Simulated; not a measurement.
# ReS: a scan of the volume

Aim, for ReS: follow the energy without spin against volume.

Computed with an electronic-structure code (DFT PBE, scalar-relativistic, plane waves, PAW, unless a step's input says otherwise).

2 further runs of the same task are left out: 2 set aside as unsound or not needed.

## Step 1: The starting structure

Symmetry: Fm-3m, No. 225, cubic system. Conventional cell: a = 4.923 Å, b = 4.923 Å, c = 4.923 Å, α = 90.00°, β = 90.00°, γ = 90.00°. Re (site symmetry m-3m) has 6 S at 2.46 Å as nearest neighbours. S (site symmetry m-3m) is surrounded by 6 Re at 2.46 Å.

As a file:

```cif
data_structure
_symmetry_space_group_name_H-M 'Fm-3m'
_symmetry_Int_Tables_number 225
_cell_length_a 4.9234
_cell_length_b 4.9234
_cell_length_c 4.9234
_cell_angle_alpha 90.000
_cell_angle_beta 90.000
_cell_angle_gamma 90.000
_cell_volume 119.34
loop_
_atom_site_label
_atom_site_type_symbol
_atom_site_symmetry_multiplicity
_atom_site_Wyckoff_symbol
_atom_site_fract_x
_atom_site_fract_y
_atom_site_fract_z
_atom_site_occupancy
Re1 Re 4 a 0.00000 0.00000 0.00000 1
S1 S 4 b 0.50000 0.00000 0.00000 1
```

This cell was relaxed beforehand with the same method: volume 14.92 Å³/atom, gap on the mesh none (metal).

The structure is invented: a known structure type filled with these elements, not a reported compound.

## Step 2: V/V0 = 0.8, start: no spin polarisation

Contents of input.yaml:

```yaml
crystal:
  lattice:
    - [0.0, 2.2852400684, 2.2852400684]
    - [2.2852400684, 0.0, 2.2852400684]
    - [2.2852400684, 2.2852400684, 0.0]
  atoms:
    - { symbol: Re, position: [0.0, 0.0, 0.0] }
    - { symbol: S, position: [0.5, 0.5, 0.5] }
basis:
  ecutwfc: 420
kpoints:
  mp_grid: { grid: [14, 14, 14] }
hamiltonian:
  xc: pbe
scf:
  occupations: { method: gaussian, width: 0.1 }
  lower_state_search: "off"
output:
  forces: true
  stress: true
  eigenvalues: true
```

Command:

```sh
$ dft run input.yaml --threads 1 --pin off --max-ram 2560MiB --backend cpu --events-out ev --progress --plain --runs-dir out
```

What it wrote (excerpt; [...] marks lines left out):

```text
Warning: RAYON_NUM_THREADS=1 ignored (pool sized by the plan → 1); use --threads N
[...]
Pseudopotentials: kind: paw
Pseudopotential: Re, paw, valence charge 15, recommended cutoff 420 eV (normal), Re.paw
Pseudopotential: S, paw, valence charge 6, recommended cutoff 420 eV (normal), S.paw
Functional definition: PBE
[...]
Crystal: 2 atoms, lattice volume = 23.869 Å³
Basis set: ecut = 420 eV, 459 PW (Γ), exchange–correlation on 48×48×48 points (8 copies of the dense FFT grid, shifted against one another)
Bands: 15, of which v1, the nominal top of the filled ones, is band 11 counted from 1 (10 counted from 0)
Symmetry: 48 space group operations
Space group: Fm-3m (ITA 225), of the structure as read, at distance tolerance 2.9e-5 Å
k-points: 104 of 2744
[...]
SCF iter   1: F=—  HF=-11766.987346 eV  |F-HF|=—  |Δ(HF+E_count)|=         —  Δρ=6.71e-3  dr2=4.89e-3  ethr=1.77e-3  ⟨swp⟩=5.0  Hψ=8904  notcnv=0
[...]
SCF iter   6: F=-11766.983755 eV  HF=-11766.983755 eV  |F-HF|=1.28e-8  |Δ(HF+E_count)|=   2.67e-8  Δρ=9.14e-6  dr2=1.65e-8  ethr=4.76e-10  ⟨swp⟩=4.7  Hψ=5446  notcnv=0
[...]
SCF converged after 6 iterations
Free energy (F): -11766.983755 eV
[...]
E sigma→0 (E₀):  -11766.977324 eV
Entropy (-TS):   -0.012862 eV (-6.431 meV/atom)
Fermi energy:    23.395969 eV
[...]
--- Forces (eV/Å), atoms counted from 1 ---
  atom   1  Re    -0.00000000    -0.00000000     0.00000000
  atom   2  S      0.00000000    -0.00000000     0.00000000
[...]
--- Stress (GPa, compression-positive) ---
       75.147869       0.000000       0.000000
        0.000000      75.147869      -0.000000
        0.000000       0.000000      75.147869
  P = ⅓ Tr σ = 75.1479 GPa (751.479 kbar)
--- Band table (eV; the first three rows and the last of 104) ---
  k-point 0: bands = ["-56.9678", "-18.9885", "-18.9885", "-18.9885", "4.3665", "19.1878", "19.1878", "19.1878", "19.8353", "19.8353", "20.0535", "20.0535", "20.0535", "28.1600", "31.6267"]
[...]
```

Run time: 3.9 s. Hardware: 1 thread of Intel Xeon at 2.50GHz (Skylake/Cascade Lake), shared host; peak memory 0.34 GiB.

Result: -5883.4887 eV/atom at zero smearing, pressure 75.15 GPa and no gap on the mesh.

## Step 3: V/V0 = 0.86, start: no spin polarisation

input.yaml: that of step 2 with these lines changed.

```diff
@@ -2,5 +2,5 @@
   lattice:
-    - [0.0, 2.2852400684, 2.2852400684]
-    - [2.2852400684, 0.0, 2.2852400684]
-    - [2.2852400684, 2.2852400684, 0.0]
+    - [0.0, 2.3409994856, 2.3409994856]
+    - [2.3409994856, 0.0, 2.3409994856]
+    - [2.3409994856, 2.3409994856, 0.0]
   atoms:
@@ -21 +21,5 @@
   eigenvalues: true
+  write_density: true
+  write_potential: true
+  elf: true
+  volumetric_format: npy
```

Command:

```sh
$ dft run input.yaml --threads 1 --pin off --max-ram 2560MiB --backend cpu --events-out ev --progress --plain --runs-dir out
```

What it wrote (excerpt; [...] marks lines left out):

```text
Warning: RAYON_NUM_THREADS=1 ignored (pool sized by the plan → 1); use --threads N
[...]
Pseudopotentials: kind: paw
Pseudopotential: Re, paw, valence charge 15, recommended cutoff 420 eV (normal), Re.paw
Pseudopotential: S, paw, valence charge 6, recommended cutoff 420 eV (normal), S.paw
Functional definition: PBE
[...]
Crystal: 2 atoms, lattice volume = 25.659 Å³
Basis set: ecut = 420 eV, 531 PW (Γ), exchange–correlation on 48×48×48 points (8 copies of the dense FFT grid, shifted against one another)
Bands: 15, of which v1, the nominal top of the filled ones, is band 11 counted from 1 (10 counted from 0)
Symmetry: 48 space group operations
Space group: Fm-3m (ITA 225), of the structure as read, at distance tolerance 2.9e-5 Å
k-points: 104 of 2744
[...]
SCF iter   1: F=—  HF=-11767.633915 eV  |F-HF|=—  |Δ(HF+E_count)|=         —  Δρ=3.97e-3  dr2=1.65e-3  ethr=1.77e-3  ⟨swp⟩=5.0  Hψ=8899  notcnv=0
[...]
SCF iter   6: F=-11767.632657 eV  HF=-11767.632657 eV  |F-HF|=1.00e-8  |Δ(HF+E_count)|=   1.28e-8  Δρ=8.04e-6  dr2=1.34e-8  ethr=4.76e-10  ⟨swp⟩=7.3  Hψ=8104  notcnv=0
[...]
SCF converged after 6 iterations
Free energy (F): -11767.632657 eV
[...]
E sigma→0 (E₀):  -11767.625693 eV
Entropy (-TS):   -0.013929 eV (-6.964 meV/atom)
Fermi energy:    21.500437 eV
[...]
--- Forces (eV/Å), atoms counted from 1 ---
  atom   1  Re    -0.00000000     0.00000000     0.00000000
  atom   2  S      0.00000000     0.00000000     0.00000000
[...]
--- Stress (GPa, compression-positive) ---
       42.905472       0.000000       0.000000
       -0.000000      42.905472       0.000000
        0.000000       0.000000      42.905472
  P = ⅓ Tr σ = 42.9055 GPa (429.055 kbar)
--- Band table (eV; the first three rows and the last of 104) ---
  k-point 0: bands = ["-58.7926", "-20.7813", "-20.7813", "-20.7813", "3.1750", "17.7845", "17.7845", "17.7845", "18.2450", "18.2450", "18.2450", "18.3395", "18.3395", "25.4507", "29.9666"]
[...]
```

Wall time 4.7 s (1 thread of Intel Xeon at 2.50GHz (Skylake/Cascade Lake), shared host); peak memory 0.35 GiB.

The maps below are laid out on this run's own conventional cell (a, b, c = 4.682, 4.682, 4.682 Å).

Density in a lattice plane of the grid's cell (edges 4.68 and 4.68 Å, at 0.000 of the third edge), which holds Re and S.

Ten even steps from ' ' (0.12 e/Å³) to '@' (6.83 e/Å³):
```
@@@@%%++::      ......      ......      ::++%%@@
%%##++--..        ..............        ..--++##
==--::..            ..........            ..::--
....                  ......                  ..
                                                
....                  ......                  ..
......            ..::--==--::..            ....
........        ..--++##%%##++--..        ......
    ......      ::++%%@@@@@@%%++::      ......  
    ......    ..::**@@@@@@@@@@**::..    ......  
    ......      ::++%%@@@@@@%%++::      ......  
........        ..--++##%%##++--..        ......
......            ..::--==--::..            ....
....                  ......                  ..
                                                
....                  ......                  ..
==--::..            ..........            ..::--
%%##++--..        ..............        ..--++##
@@@@%%++::      ......      ......      ::++%%@@
@@@@@@**::..    ......      ......    ..::**@@@@
```
Columns run along the first of these edges and rows up along the second, over one cell in 24 and 20 even steps from the bottom left corner. Atoms in the plane (fractional): Re at (0.00, 0.00), Re at (0.50, 0.50), S at (0.00, 0.50), S at (0.50, 0.00).

ELF in the same plane.

Values, 12 rows by 12 columns:
```
0.67 0.73 0.38 0.35 0.77 0.65 0.36 0.66 0.77 0.35 0.39 0.73
0.45 0.38 0.24 0.27 0.57 0.77 0.80 0.77 0.57 0.27 0.24 0.39
0.37 0.35 0.27 0.21 0.27 0.35 0.37 0.35 0.27 0.21 0.27 0.35
0.80 0.77 0.57 0.27 0.24 0.38 0.45 0.39 0.24 0.27 0.57 0.77
0.36 0.65 0.77 0.35 0.38 0.73 0.67 0.73 0.39 0.35 0.77 0.66
0.01 0.36 0.80 0.37 0.45 0.67 0.23 0.67 0.45 0.37 0.80 0.36
0.36 0.66 0.77 0.35 0.39 0.73 0.67 0.73 0.38 0.35 0.77 0.65
0.80 0.77 0.57 0.27 0.24 0.39 0.45 0.38 0.24 0.27 0.57 0.77
0.37 0.35 0.27 0.21 0.27 0.35 0.37 0.35 0.27 0.21 0.27 0.35
0.45 0.39 0.24 0.27 0.57 0.77 0.80 0.77 0.57 0.27 0.24 0.38
0.67 0.73 0.39 0.35 0.77 0.66 0.36 0.65 0.77 0.35 0.38 0.73
0.23 0.67 0.45 0.37 0.80 0.36 0.01 0.36 0.80 0.37 0.45 0.67
```
Columns run along the first of these edges and rows up along the second, over one cell in 12 and 12 even steps from the bottom left corner. Atoms in the plane (fractional): Re at (0.00, 0.00), Re at (0.50, 0.50), S at (0.00, 0.50), S at (0.50, 0.00).

Both are smooth fields of the valence electrons: close to the nuclei they are not physical.

Maxima of ELF outside the ion cores: 0.80 in the shell around S, 0.8 Å from S.

Read-out: -5883.8128 eV/atom at zero smearing, pressure 42.91 GPa and no gap on the mesh.

## Step 4: V/V0 = 0.92, start: no spin polarisation

Contents of input.yaml:

```yaml
crystal:
  lattice:
    - [0.0, 2.3942221461, 2.3942221461]
    - [2.3942221461, 0.0, 2.3942221461]
    - [2.3942221461, 2.3942221461, 0.0]
  atoms:
    - { symbol: Re, position: [0.0, 0.0, 0.0] }
    - { symbol: S, position: [0.5, 0.5, 0.5] }
basis:
  ecutwfc: 420
kpoints:
  mp_grid: { grid: [14, 14, 14] }
hamiltonian:
  xc: pbe
scf:
  occupations: { method: gaussian, width: 0.1 }
  lower_state_search: "off"
output:
  forces: true
  stress: true
  eigenvalues: true
```

Command:

```sh
$ dft run input.yaml --threads 1 --pin off --max-ram 2560MiB --backend cpu --events-out ev --progress --plain --runs-dir out
```

What it wrote (excerpt; [...] marks lines left out):

```text
[...]
SCF converged after 6 iterations
Free energy (F): -11767.977966 eV
[...]
E sigma→0 (E₀):  -11767.970425 eV
Entropy (-TS):   -0.015081 eV (-7.541 meV/atom)
Fermi energy:    19.836928 eV
[...]
--- Forces (eV/Å), atoms counted from 1 ---
  atom   1  Re    -0.00000000     0.00000000    -0.00000000
  atom   2  S      0.00000000     0.00000000    -0.00000000
[...]
--- Stress (GPa, compression-positive) ---
       20.220947       0.000000      -0.000000
        0.000000      20.220947       0.000000
       -0.000000       0.000000      20.220947
  P = ⅓ Tr σ = 20.2209 GPa (202.209 kbar)
--- Band table (eV; the first three rows and the last of 104) ---
  k-point 0: bands = ["-60.4043", "-22.3653", "-22.3653", "-22.3653", "2.1366", "16.5363", "16.5363", "16.5363", "16.6665", "16.6665", "16.6665", "17.0155", "17.0155", "23.0828", "28.4909"]
[...]
```

Wall time 4 s (1 thread of Intel Xeon at 2.50GHz (Skylake/Cascade Lake), shared host); peak memory 0.35 GiB.

Read-out: -5883.9852 eV/atom at zero smearing, pressure 20.22 GPa and no gap on the mesh.

## Step 5: V/V0 = 0.96, start: no spin polarisation

input.yaml: that of step 4 with these lines changed.

```diff
@@ -2,5 +2,5 @@
   lattice:
-    - [0.0, 2.3942221461, 2.3942221461]
-    - [2.3942221461, 0.0, 2.3942221461]
-    - [2.3942221461, 2.3942221461, 0.0]
+    - [0.0, 2.4284299413, 2.4284299413]
+    - [2.4284299413, 0.0, 2.4284299413]
+    - [2.4284299413, 2.4284299413, 0.0]
   atoms:
@@ -21 +21,5 @@
   eigenvalues: true
+  write_density: true
+  write_potential: true
+  elf: true
+  volumetric_format: npy
```

Command:

```sh
$ dft run input.yaml --threads 1 --pin off --max-ram 2560MiB --backend cpu --events-out ev --progress --plain --runs-dir out
```

What it wrote (excerpt; [...] marks lines left out):

```text
[...]
SCF converged after 6 iterations
Free energy (F): -11768.084960 eV
[...]
E sigma→0 (E₀):  -11768.076942 eV
Entropy (-TS):   -0.016036 eV (-8.018 meV/atom)
Fermi energy:    18.836026 eV
[...]
--- Forces (eV/Å), atoms counted from 1 ---
  atom   1  Re    -0.00000000    -0.00000000     0.00000000
  atom   2  S      0.00000000     0.00000000    -0.00000000
[...]
--- Stress (GPa, compression-positive) ---
        8.941154       0.000000      -0.000000
       -0.000000       8.941154       0.000000
        0.000000       0.000000       8.941154
  P = ⅓ Tr σ = 8.9412 GPa (89.412 kbar)
--- Band table (eV; the first three rows and the last of 104) ---
  k-point 0: bands = ["-61.3776", "-23.3227", "-23.3227", "-23.3227", "1.5142", "15.7215", "15.7215", "15.7215", "15.7775", "15.7775", "15.7775", "16.2135", "16.2135", "21.6659", "27.5941"]
[...]
```

Wall time 5.1 s (1 thread of Intel Xeon at 2.50GHz (Skylake/Cascade Lake), shared host); peak memory 0.35 GiB.

The maps below are laid out on this run's own conventional cell (a, b, c = 4.857, 4.857, 4.857 Å).

Density in a lattice plane of the grid's cell (edges 4.86 and 4.86 Å, at 0.000 of the third edge), which holds Re and S.

Ten even steps from ' ' (-0.01 e/Å³) to '@' (6.76 e/Å³):
```
@@@@%%==::..    ........  ........    ..::==%%@@
####++--..      ..................      ..--++##
----::..            ..........            ..::--
....                  ......                  ..
                                                
....                  ......                  ..
......            ..::------::..            ....
..........      ..--++######++--..      ........
  ........    ..::==%%@@@@@@%%==::..    ........
    ........  ..::++@@@@@@@@@@++::..  ........  
  ........    ..::==%%@@@@@@%%==::..    ........
..........      ..--++######++--..      ........
......            ..::------::..            ....
....                  ......                  ..
                                                
....                  ......                  ..
----::..            ..........            ..::--
####++--..      ..................      ..--++##
@@@@%%==::..    ........  ........    ..::==%%@@
@@@@@@++::..  ........      ........  ..::++@@@@
```
Columns run along the first of these edges and rows up along the second, over one cell in 24 and 20 even steps from the bottom left corner. Atoms in the plane (fractional): Re at (0.00, 0.00), Re at (0.50, 0.50), S at (0.00, 0.50), S at (0.50, 0.00).

ELF in the same plane.

Ten even steps from '0' (0.02) to '9' (0.82):
```
578742479962126997424787
888632468987678986424688
665422357899999875322456
222222234678887643222222
444332223344444332223344
887643222222222222234678
999875322456665422357899
678986423688888642468987
126997424787578742479962
004998424785258742489940
126997424787578742479962
678986424688888632468987
999875322456665422357899
887643222222222222234678
444332223344444332223344
222222234678887643222222
665422357899999875322456
888642468987678986423688
578742479962126997424787
258742489940004998424785
```
Columns run along the first of these edges and rows up along the second, over one cell in 24 and 20 even steps from the bottom left corner. Atoms in the plane (fractional): Re at (0.00, 0.00), Re at (0.50, 0.50), S at (0.00, 0.50), S at (0.50, 0.00).

Both are smooth fields of the valence electrons: close to the nuclei they are not physical.

Maxima of ELF outside the ion cores: 0.83 in the shell around S, 0.7 Å from S.

Read-out: -5884.0385 eV/atom at zero smearing, pressure 8.94 GPa and no gap on the mesh.

## Step 6: V/V0 = 1, start: no spin polarisation

Contents of input.yaml:

```yaml
crystal:
  lattice:
    - [0.0, 2.4617002392, 2.4617002392]
    - [2.4617002392, 0.0, 2.4617002392]
    - [2.4617002392, 2.4617002392, 0.0]
  atoms:
    - { symbol: Re, position: [0.0, 0.0, 0.0] }
    - { symbol: S, position: [0.5, 0.5, 0.5] }
basis:
  ecutwfc: 420
kpoints:
  mp_grid: { grid: [14, 14, 14] }
hamiltonian:
  xc: pbe
scf:
  occupations: { method: gaussian, width: 0.1 }
  lower_state_search: "off"
output:
  forces: true
  stress: true
  eigenvalues: true
```

Command:

```sh
$ dft run input.yaml --threads 1 --pin off --max-ram 2560MiB --backend cpu --events-out ev --progress --plain --runs-dir out
```

What it wrote (excerpt; [...] marks lines left out):

```text
Warning: RAYON_NUM_THREADS=1 ignored (pool sized by the plan → 1); use --threads N
[...]
Pseudopotentials: kind: paw
Pseudopotential: Re, paw, valence charge 15, recommended cutoff 420 eV (normal), Re.paw
Pseudopotential: S, paw, valence charge 6, recommended cutoff 420 eV (normal), S.paw
Functional definition: PBE
[...]
Crystal: 2 atoms, lattice volume = 29.836 Å³
Basis set: ecut = 420 eV, 561 PW (Γ), exchange–correlation on 48×48×48 points (8 copies of the dense FFT grid, shifted against one another)
Bands: 15, of which v1, the nominal top of the filled ones, is band 11 counted from 1 (10 counted from 0)
Symmetry: 48 space group operations
Space group: Fm-3m (ITA 225), of the structure as read, at distance tolerance 3.1e-5 Å
k-points: 104 of 2744
[...]
SCF iter   1: F=—  HF=-11768.116844 eV  |F-HF|=—  |Δ(HF+E_count)|=         —  Δρ=3.35e-3  dr2=1.74e-3  ethr=1.77e-3  ⟨swp⟩=5.0  Hψ=8803  notcnv=0
[...]
SCF iter   6: F=-11768.116965 eV  HF=-11768.116965 eV  |F-HF|=7.69e-10  |Δ(HF+E_count)|=   6.86e-9  Δρ=4.40e-6  dr2=3.35e-9  ethr=4.76e-10  ⟨swp⟩=4.1  Hψ=4957  notcnv=0
[...]
SCF converged after 6 iterations
Free energy (F): -11768.116965 eV
[...]
E sigma→0 (E₀):  -11768.108398 eV
Entropy (-TS):   -0.017134 eV (-8.567 meV/atom)
Fermi energy:    17.909601 eV
[...]
--- Forces (eV/Å), atoms counted from 1 ---
  atom   1  Re    -0.00000000    -0.00000000    -0.00000000
  atom   2  S      0.00000000     0.00000000     0.00000000
[...]
--- Stress (GPa, compression-positive) ---
       -0.000024      -0.000000       0.000000
       -0.000000      -0.000024      -0.000000
       -0.000000       0.000000      -0.000024
  P = ⅓ Tr σ = -0.0000 GPa (-0.000 kbar)
--- Band table (eV; the first three rows and the last of 104) ---
  k-point 0: bands = ["-62.2805", "-24.2116", "-24.2116", "-24.2116", "0.9396", "14.8512", "14.8512", "14.8512", "15.0696", "15.0696", "15.0696", "15.4676", "15.4676", "20.3620", "26.7581"]
[...]
```

Wall time 3.9 s (1 thread of Intel Xeon at 2.50GHz (Skylake/Cascade Lake), shared host); peak memory 0.35 GiB.

This run gives -5884.0542 eV/atom at zero smearing, pressure 0.00 GPa and no gap on the mesh.

## Step 7: V/V0 = 1.04, start: no spin polarisation

input.yaml: that of step 6 with these lines changed.

```diff
@@ -2,5 +2,5 @@
   lattice:
-    - [0.0, 2.4617002392, 2.4617002392]
-    - [2.4617002392, 0.0, 2.4617002392]
-    - [2.4617002392, 2.4617002392, 0.0]
+    - [0.0, 2.4940947467, 2.4940947467]
+    - [2.4940947467, 0.0, 2.4940947467]
+    - [2.4940947467, 2.4940947467, 0.0]
   atoms:
```

Command:

```sh
$ dft run input.yaml --threads 1 --pin off --max-ram 2560MiB --backend cpu --events-out ev --progress --plain --runs-dir out
```

What it wrote (excerpt; [...] marks lines left out):

```text
[...]
SCF converged after 6 iterations
Free energy (F): -11768.089569 eV
[...]
E sigma→0 (E₀):  -11768.080400 eV
Entropy (-TS):   -0.018338 eV (-9.169 meV/atom)
Fermi energy:    17.049456 eV
[...]
--- Forces (eV/Å), atoms counted from 1 ---
  atom   1  Re    -0.00000000     0.00000000    -0.00000000
  atom   2  S      0.00000000    -0.00000000    -0.00000000
[...]
--- Stress (GPa, compression-positive) ---
       -7.078973       0.000000       0.000000
        0.000000      -7.078973       0.000000
       -0.000000      -0.000000      -7.078973
  P = ⅓ Tr σ = -7.0790 GPa (-70.790 kbar)
--- Band table (eV; the first three rows and the last of 104) ---
  k-point 0: bands = ["-63.1201", "-25.0390", "-25.0390", "-25.0390", "0.4071", "14.0471", "14.0471", "14.0471", "14.4076", "14.4076", "14.4076", "14.7718", "14.7718", "19.1593", "25.9768"]
[...]
```

It took 4.3 s on 1 thread of Intel Xeon at 2.50GHz (Skylake/Cascade Lake), shared host; peak memory 0.36 GiB.

Read-out: -5884.0402 eV/atom at zero smearing, pressure -7.08 GPa and no gap on the mesh.

## Step 8: V/V0 = 1.1, start: no spin polarisation

input.yaml: that of step 7 with these lines changed.

```diff
@@ -2,5 +2,5 @@
   lattice:
-    - [0.0, 2.4940947467, 2.4940947467]
-    - [2.4940947467, 0.0, 2.4940947467]
-    - [2.4940947467, 2.4940947467, 0.0]
+    - [0.0, 2.5411642071, 2.5411642071]
+    - [2.5411642071, 0.0, 2.5411642071]
+    - [2.5411642071, 2.5411642071, 0.0]
   atoms:
```

Command:

```sh
$ dft run input.yaml --threads 1 --pin off --max-ram 2560MiB --backend cpu --events-out ev --progress --plain --runs-dir out
```

What it wrote (excerpt; [...] marks lines left out):

```text
Warning: RAYON_NUM_THREADS=1 ignored (pool sized by the plan → 1); use --threads N
[...]
Pseudopotentials: kind: paw
Pseudopotential: Re, paw, valence charge 15, recommended cutoff 420 eV (normal), Re.paw
Pseudopotential: S, paw, valence charge 6, recommended cutoff 420 eV (normal), S.paw
Functional definition: PBE
[...]
Crystal: 2 atoms, lattice volume = 32.819 Å³
Basis set: ecut = 420 eV, 645 PW (Γ), exchange–correlation on 50×50×50 points (8 copies of the dense FFT grid, shifted against one another)
Bands: 15, of which v1, the nominal top of the filled ones, is band 11 counted from 1 (10 counted from 0)
Symmetry: 48 space group operations
Space group: Fm-3m (ITA 225), of the structure as read, at distance tolerance 3.2e-5 Å
k-points: 104 of 2744
[...]
SCF iter   1: F=—  HF=-11767.963840 eV  |F-HF|=—  |Δ(HF+E_count)|=         —  Δρ=4.77e-3  dr2=4.83e-3  ethr=1.77e-3  ⟨swp⟩=5.0  Hψ=8688  notcnv=0
[...]
SCF iter   6: F=-11767.963586 eV  HF=-11767.963586 eV  |F-HF|=1.87e-9  |Δ(HF+E_count)|=   4.09e-8  Δρ=3.21e-6  dr2=3.54e-9  ethr=4.76e-10  ⟨swp⟩=4.1  Hψ=4985  notcnv=0
[...]
SCF converged after 6 iterations
Free energy (F): -11767.963586 eV
[...]
E sigma→0 (E₀):  -11767.953441 eV
Entropy (-TS):   -0.020288 eV (-10.144 meV/atom)
Fermi energy:    15.868384 eV
[...]
--- Forces (eV/Å), atoms counted from 1 ---
  atom   1  Re    -0.00000000     0.00000000    -0.00000000
  atom   2  S      0.00000000    -0.00000000     0.00000000
[...]
--- Stress (GPa, compression-positive) ---
      -14.999004      -0.000000       0.000000
       -0.000000     -14.999004      -0.000000
       -0.000000      -0.000000     -14.999004
  P = ⅓ Tr σ = -14.9990 GPa (-149.990 kbar)
--- Band table (eV; the first three rows and the last of 104) ---
  k-point 0: bands = ["-64.2746", "-26.1778", "-26.1778", "-26.1778", "-0.3231", "12.9502", "12.9502", "12.9502", "13.4907", "13.4907", "13.4907", "13.8112", "13.8112", "17.5230", "24.8959"]
[...]
```

Wall time 4.2 s (1 thread of Intel Xeon at 2.50GHz (Skylake/Cascade Lake), shared host); peak memory 0.36 GiB.

Result: -5883.9767 eV/atom at zero smearing, pressure -15.00 GPa and no gap on the mesh.

(Continued in part 2 of 2.)
